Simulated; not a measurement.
# A bilayer of two NbSeS sheets of the 1H type: two sheets slid over each other, part 3 of 4

Aim: map the energy of a bilayer of two NbSeS sheets of the 1H type (6 atoms in the cell) over two coordinates, and find its wells, ridges and stiffness.

DFT PBE+D3(BJ), scalar-relativistic, plane waves, PAW.

## 12. Grid point (1/6, 4/6) of the map's two axes

input.yaml

```yaml
crystal:
  lattice:
    - [3.3773691119, 0.0, 0.0]
    - [-1.688684556, 2.9248874489, 0.0]
    - [0.0, 0.0, 23.9854217908]
  atoms:
    - { symbol: Nb, position: [0.0, 0.0, 0.2599462327] }
    - { symbol: S, position: [0.3333333333, 0.6666666667, 0.3228090364] }
    - { symbol: Se, position: [0.3333333333, 0.6666666667, 0.1876139615] }
    - { symbol: Nb, position: [0.1666666667, 0.6666666667, 0.5460663166] }
    - { symbol: S, position: [0.5, 1.3333333333, 0.6089291203] }
    - { symbol: Se, position: [0.5, 1.3333333333, 0.4737340454] }
basis:
  ecutwfc: 420
kpoints:
  mp_grid: { grid: [12, 12, 1] }
hamiltonian:
  xc: pbe
  dispersion: d3bj
scf:
  occupations: { method: gaussian, width: 0.1 }
output:
  forces: true
  eigenvalues: true
efield:
  axis: 3
  dipole_correction: true
  ramp_width: 0.04
```

The run is started by

```sh
> dft run input.yaml --threads 4 --pin off --max-ram 12288MiB --backend cpu --events-out ev --progress --plain --runs-dir out
```

What it wrote:

```text
Warning: RAYON_NUM_THREADS=4 ignored (pool sized by the plan → 4); use --threads N
Engine: dft, aarch64-unknown-linux-gnu
Pseudopotentials: kind: paw
Pseudopotential: Nb, paw, valence charge 13, recommended cutoff 420 eV (normal), Nb.paw
Pseudopotential: S, paw, valence charge 6, recommended cutoff 420 eV (normal), S.paw
Pseudopotential: Se, paw, valence charge 16, recommended cutoff 420 eV (normal), Se.paw
Functional definition: PBE
  parameter kappa = 0.804
  parameter beta = 0.06672455060314922
  exchange = pbe_x(kappa = kappa, mu = beta*pi^2/3)
  correlation = pbe_c(beta = beta)
Crystal: 6 atoms, lattice volume = 236.938 Å³
Basis set: ecut = 420 eV, 4677 PW (Γ), exchange–correlation on 48×48×324 points (8 copies of the dense FFT grid, shifted against one another)
Bands: 42, of which v1, the nominal top of the filled ones, is band 35 counted from 1 (34 counted from 0)
Symmetry: 1 space group operations
Space group: P1 (ITA 1), of the structure as read, at distance tolerance 6.2e-5 Å
k-points: 74 of 144 (time reversal used)
Non-local potential: Nb, projectors of the file, l = 0: 3, l = 1: 2, l = 2: 2, l = 3: 1
Non-local potential: S, projectors of the file, l = 0: 2, l = 1: 2, l = 2: 2
Non-local potential: Se, projectors of the file, l = 0: 2, l = 1: 2, l = 2: 3, l = 3: 1
PAW form: soft (Blöchl's): semilocal exchange-correlation on the pseudo side does not see the compensation charge
PAW one-centre angular grid: Nb, 590 points (default); XC on 64 Gauss nodes
PAW one-centre angular grid: S, 110 points (default); XC on 64 Gauss nodes
PAW one-centre angular grid: Se, 590 points (default); XC on 64 Gauss nodes
Initial density: superposition of atomic densities (neutral atoms: chi_scale 0, normalization atom), corrected by the library's trained network
Initial wavefunctions: pseudopotential atomic-orbital guess
Functional: x = pbe(κ = 0.804, μ = 0.2195149727645171), c = pbe(β = 0.06672455060314922)
SCF iter   1: F=—  HF=-21855.065592 eV  |F-HF|=—  |Δ(HF+E_count)|=         —  Δρ=1.56e-2  dr2=2.02e1  ethr=1.77e-3  p=-0.079 e·Å  D=-6.04e-2 V/Å  ΔV_dip=1.45 eV  dr2_dipole=1.26e1  V_vac-E_F(+/−)=5.87/4.42 eV  ⟨swp⟩=8.2  Hψ=13030  notcnv=0
efield: sawtooth ramp at fractional position 0.8783 (placed from the atoms, in the widest stretch of the axis that holds none; the zero of the levels goes with the place), width 0.0400; the density the first Hamiltonian is built on has a dipole p = -0.079 e·Å; the dipole correction subtracts the counter field D = -6.04e-2 V/Å, which shifts the + side's vacuum level by +1.45 eV against the − side's; the planar-averaged density in the ramp window peaks in size at 5.6e-5 e/Å³
preconditioner: auto → LDOS  [metal: Δε(μ)=0.072 eV  Ē_g=7.612 eV  σ=0.100 eV  W_gap=0.38  n_scr=46 (ndim 8)  ℏωp=14.1 eV  f_vac=0.460  D(μ)=3.84/eV (n_scr^D=12)  β→1.0]
SCF iter   2: F=—  HF=-21855.307755 eV  |F-HF|=—  |Δ(HF+E_count)|=   2.42e-1  Δρ=1.76e-2  dr2=2.38e1  ethr=1.77e-3  p=0.094 e·Å  D=7.22e-2 V/Å  ΔV_dip=-1.73 eV  dr2_dipole=1.65e1  V_vac-E_F(+/−)=5.47/7.20 eV  ⟨swp⟩=3.0  Hψ=4699  notcnv=0  defer=106
SCF iter   3: F=—  HF=-21854.889130 eV  |F-HF|=—  |Δ(HF+E_count)|=   4.19e-1  Δρ=8.76e-3  dr2=6.42e0  ethr=1.77e-3  p=0.040 e·Å  D=3.04e-2 V/Å  ΔV_dip=-0.73 eV  dr2_dipole=4.44e0  V_vac-E_F(+/−)=5.63/6.36 eV  ⟨swp⟩=2.2  Hψ=3856  notcnv=0  defer=106
SCF iter   4: F=—  HF=-21854.774954 eV  |F-HF|=—  |Δ(HF+E_count)|=   1.14e-1  Δρ=2.24e-3  dr2=2.59e-1  ethr=1.77e-3  p=-0.011 e·Å  D=-8.55e-3 V/Å  ΔV_dip=0.21 eV  dr2_dipole=1.08e-1  V_vac-E_F(+/−)=5.81/5.60 eV  ⟨swp⟩=1.9  Hψ=3924  notcnv=0  defer=121
SCF iter   5: F=—  HF=-21854.774439 eV  |F-HF|=—  |Δ(HF+E_count)|=   5.15e-4  Δρ=5.89e-4  dr2=3.64e-3  ethr=3.69e-4  p=-0.011 e·Å  D=-8.11e-3 V/Å  ΔV_dip=0.19 eV  dr2_dipole=2.15e-3  V_vac-E_F(+/−)=5.81/5.62 eV  ⟨swp⟩=1.0  Hψ=2960  notcnv=0  defer=137
SCF iter   6: F=—  HF=-21854.774373 eV  |F-HF|=—  |Δ(HF+E_count)|=   6.57e-5  Δρ=5.16e-4  dr2=9.68e-3  ethr=5.20e-6  p=-0.012 e·Å  D=-9.12e-3 V/Å  ΔV_dip=0.22 eV  dr2_dipole=3.10e-3  V_vac-E_F(+/−)=5.83/5.61 eV  ⟨swp⟩=2.0  Hψ=3528  notcnv=0  defer=137
SCF iter   7: F=—  HF=-21854.774314 eV  |F-HF|=—  |Δ(HF+E_count)|=   5.98e-5  Δρ=2.32e-4  dr2=2.34e-3  ethr=5.20e-6  p=-0.013 e·Å  D=-9.73e-3 V/Å  ΔV_dip=0.23 eV  dr2_dipole=8.38e-4  V_vac-E_F(+/−)=5.84/5.60 eV  ⟨swp⟩=1.0  Hψ=2959  notcnv=0  defer=137
SCF iter   8: F=—  HF=-21854.774288 eV  |F-HF|=—  |Δ(HF+E_count)|=   2.60e-5  Δρ=5.77e-5  dr2=1.15e-4  ethr=3.35e-6  p=-0.013 e·Å  D=-9.91e-3 V/Å  ΔV_dip=0.24 eV  dr2_dipole=4.72e-5  V_vac-E_F(+/−)=5.84/5.60 eV  ⟨swp⟩=1.0  Hψ=2959  notcnv=0  defer=137
SCF iter   9: F=—  HF=-21854.774292 eV  |F-HF|=—  |Δ(HF+E_count)|=   4.49e-6  Δρ=1.96e-5  dr2=9.80e-6  ethr=1.64e-7  p=-0.013 e·Å  D=-9.92e-3 V/Å  ΔV_dip=0.24 eV  dr2_dipole=6.51e-6  V_vac-E_F(+/−)=5.84/5.60 eV  ⟨swp⟩=1.4  Hψ=3091  notcnv=0  defer=137
SCF iter  10: F=—  HF=-21854.774227 eV  |F-HF|=—  |Δ(HF+E_count)|=   6.52e-5  Δρ=4.91e-6  dr2=1.19e-7  ethr=1.40e-8  p=-0.013 e·Å  D=-9.84e-3 V/Å  ΔV_dip=0.24 eV  dr2_dipole=2.85e-8  V_vac-E_F(+/−)=5.84/5.60 eV  ⟨swp⟩=1.7  Hψ=3408  notcnv=0  defer=130
SCF iter  11: F=-21854.774227 eV  HF=-21854.774227 eV  |F-HF|=2.65e-8  |Δ(HF+E_count)|=   1.02e-7  Δρ=2.30e-6  dr2=4.62e-8  ethr=1.43e-10  p=-0.013 e·Å  D=-9.82e-3 V/Å  ΔV_dip=0.24 eV  dr2_dipole=1.09e-9  V_vac-E_F(+/−)=5.84/5.60 eV  ⟨swp⟩=12.0  Hψ=13691  notcnv=0
SCF 1 converged in 11 iterations: F = -21854.774227 eV  dr2 = 4.62e-8
SCF converged after 11 iterations
Free energy (F): -21854.774227 eV
Harris-Foulkes:  -21854.774227 eV  (|F-HF|=2.65e-8)
Internal energy: -21854.744647 eV  (E = F + TS)
E sigma→0 (E₀):  -21854.759437 eV
Entropy (-TS):   -0.029580 eV (-4.930 meV/atom)
Fermi energy:    2.525923 eV
Dipole field:    D = -0.009778 V/Å  (p = -0.012803 e·Å, saw-weighted, corrected)
Work function:   Φ+ = 5.8360 eV   Φ− = 5.6014 eV
Levels:          The Fermi level and band energies are counted from a zero that moves with the ramp; work functions are not
--- Per-component energies (eV) ---
  E_band       = -1521.420505
  E_kinetic    = 1239.950471
  E_local      = -48401.728781  (includes V_loc(G=0)·N_el)
  E_nonlocal   = -897.222505
  E_hartree    = 23560.888284
  E_xc         = -754.669052
  E_vxc        = -798.354313  (∫ρ·V_xc dr)
  E_paw        = -11169.030040  (= ΣΔE_a)
  E_vpaw       = 214.476877  (= ΣTr[D̂ρ^β])
  E_aug_tail   = -0.001158  (compensation charges beyond the density's cutoff)
  E_efield     = 0.000063  (sawtooth field / dipole correction)
  E_vefield    = -0.288078  (∫n·V_field dr)
  E_ewald      = 14569.225332
  E_disp       = -2.157263  (pairwise vdW)
  E_smearing   = -0.029580  (= −TS)
  E_closure    = -0.000000  (closes the sum)
  Σ components = -21854.774227   (vs F -21854.774227, Δ=0.00e0)
--- Forces (eV/Å), atoms counted from 1 ---
  atom   1  Nb     0.00531616     0.00044472     0.05898593
  atom   2  S     -0.01364468     0.00349315     0.09267647
  atom   3  Se     0.00041761     0.00001308    -0.00073747
  atom   4  Nb     0.00477637    -0.00127645    -0.07059600
  atom   5  S     -0.00048177     0.00000057     0.01358619
  atom   6  Se     0.00361635    -0.00267497    -0.09393883
  max |Σ_I F_I| component: 2.37e-5 eV/Å
--- Band table (eV; the first three rows and the last of 74) ---
  k-point 0: bands = ["-52.4232", "-52.4187", "-44.4762", "-44.4761", "-44.4614", "-44.4614", "-44.4427", "-44.4427", "-44.4292", "-44.4252", "-44.4251", "-44.4107", "-28.5326", "-28.5271", "-28.3734", "-28.3730", "-28.3697", "-28.3695", "-11.1449", "-11.0971", "-10.0165", "-9.9405", "-2.6494", "-2.3759", "0.2009", "0.2013", "0.2095", "0.2099", "0.6962", "1.3227", "1.6831", "1.6854", "1.6899", "1.6922", "3.1921", "3.5199", "5.5261", "5.5408", "5.5454", "5.5569", "5.7291", "5.7432"]
  k-point 1: bands = ["-52.4212", "-52.4167", "-44.4761", "-44.4759", "-44.4614", "-44.4612", "-44.4428", "-44.4427", "-44.4291", "-44.4252", "-44.4251", "-44.4106", "-28.5277", "-28.5223", "-28.3958", "-28.3924", "-28.3783", "-28.3746", "-11.0593", "-11.0118", "-9.9828", "-9.9091", "-2.5437", "-2.2707", "-0.0709", "-0.0394", "0.2510", "0.2604", "0.6019", "1.0329", "1.5689", "1.5743", "1.6460", "1.7820", "3.1399", "3.3909", "5.3647", "5.3860", "5.5401", "5.6030", "5.6374", "5.6525"]
  k-point 2: bands = ["-52.4158", "-52.4112", "-44.4761", "-44.4753", "-44.4613", "-44.4606", "-44.4429", "-44.4428", "-44.4289", "-44.4253", "-44.4252", "-44.4103", "-28.5145", "-28.5090", "-28.4573", "-28.4540", "-28.3921", "-28.3883", "-10.8167", "-10.7706", "-9.8876", "-9.8207", "-2.2656", "-1.9984", "-0.6116", "-0.5774", "0.1905", "0.3291", "0.3414", "0.4356", "1.3678", "1.3755", "1.4963", "1.7378", "2.8994", "2.9967", "4.9774", "5.1392", "5.4244", "5.4454", "5.5309", "5.6339"]
  k-point 73: bands = ["-52.3934", "-52.3889", "-44.4758", "-44.4731", "-44.4611", "-44.4583", "-44.4434", "-44.4430", "-44.4277", "-44.4259", "-44.4254", "-44.4092", "-28.7030", "-28.6994", "-28.4592", "-28.4537", "-28.4478", "-28.4444", "-9.6284", "-9.6155", "-9.4093", "-9.4055", "-2.6341", "-2.6258", "-1.6986", "-1.6810", "-1.0357", "-0.9971", "-0.1999", "-0.1840", "1.0302", "1.0528", "1.7447", "1.7757", "2.3467", "2.3632", "5.3304", "5.3382", "5.6771", "5.7193", "6.4790", "6.5340"]
```

It took 17 s on 4 threads of Arm Neoverse V1, shared host; peak memory 0.86 GiB.

From the log: work function 5.84 eV (top face), 5.60 eV (bottom face); dipole along +c -0.013 e·Å per cell.

## 13. Variant: ecutwfc 250 eV

Changes to input.yaml since step 12:

```diff
@@ -13,3 +13,3 @@
 basis:
-  ecutwfc: 420
+  ecutwfc: "250 eV"
 kpoints:
```

The run is started by

```sh
> dft run input.yaml --threads 4 --pin off --max-ram 12288MiB --backend cpu --events-out ev --progress --plain --runs-dir out
```

What it wrote (excerpt; [...] marks lines left out):

```text
Warning: basis.ecutwfc = 250 eV is below the records' recommended 420 eV, and the density's cutoff is lower with it unless basis.ecutrho_ratio is high enough to keep the records' density cutoff: compare with a run at a higher cutoff
Warning: RAYON_NUM_THREADS=4 ignored (pool sized by the plan → 4); use --threads N
[...]
[... 5 set-up lines as earlier in the session ...]
[...]
Crystal: 6 atoms, lattice volume = 236.938 Å³
[...]
WARN: efield: at this solve's end the planar-averaged density reaches 5.54e-5 e/Å³ inside the ramp window [0.8366, 0.9600] (bound 1e-5 e/Å³), and -4.98e-5 e/Å³ on another of its planes; by the running means of the window's planes the mean density over a ramp is at most 1.43e-5 e/Å³, which [...]
E sigma→0 (E₀):  -21853.086862 eV
Entropy (-TS):   -0.029778 eV (-4.963 meV/atom)
Fermi energy:    2.510579 eV
Dipole field:    D = -0.009579 V/Å  (p = -0.012543 e·Å, saw-weighted, corrected)
Work function:   Φ+ = 5.8568 eV   Φ− = 5.6269 eV
Levels:          The Fermi level and band energies are counted from a zero that moves with the ramp; work functions are not
[...]
--- Forces (eV/Å), atoms counted from 1 ---
  atom   1  Nb     0.00560969     0.00001695    -0.04766556
  atom   2  S     -0.01383522     0.00345611     0.17989137
  atom   3  Se     0.00035031     0.00001021     0.02115480
  atom   4  Nb     0.00490644    -0.00118954    -0.17936443
  atom   5  S     -0.00041304     0.00003767     0.09912612
  atom   6  Se     0.00338234    -0.00232506    -0.07317625
[...]
--- Band table (eV; the first three rows and the last of 74) ---
[...]
```

It took 10 s on 4 threads of Arm Neoverse V1, shared host; peak memory 0.55 GiB.

```csv
run,ending,energy change,gap (eV),force (eV/Å),cycles,time
step 12,converged,0,0.00,0.09,11,17 s
variant,converged,+278.7 meV/atom,0.00,0.18,9,10 s
```

Changing the cutoff moves the energy by +278.7 meV/atom, and the largest force goes from 0.09 to 0.18 eV/Å. The lower cutoff gives the higher energy: the smaller basis describes the state less well. The log warns that the cutoff is under what these potentials recommend, so the shift is basis error. Cost: 9 SCF cycles against 11, 10 s against 17 s. These settings are too coarse to quote as the system's properties.

(Continued in part 4 of 4.)
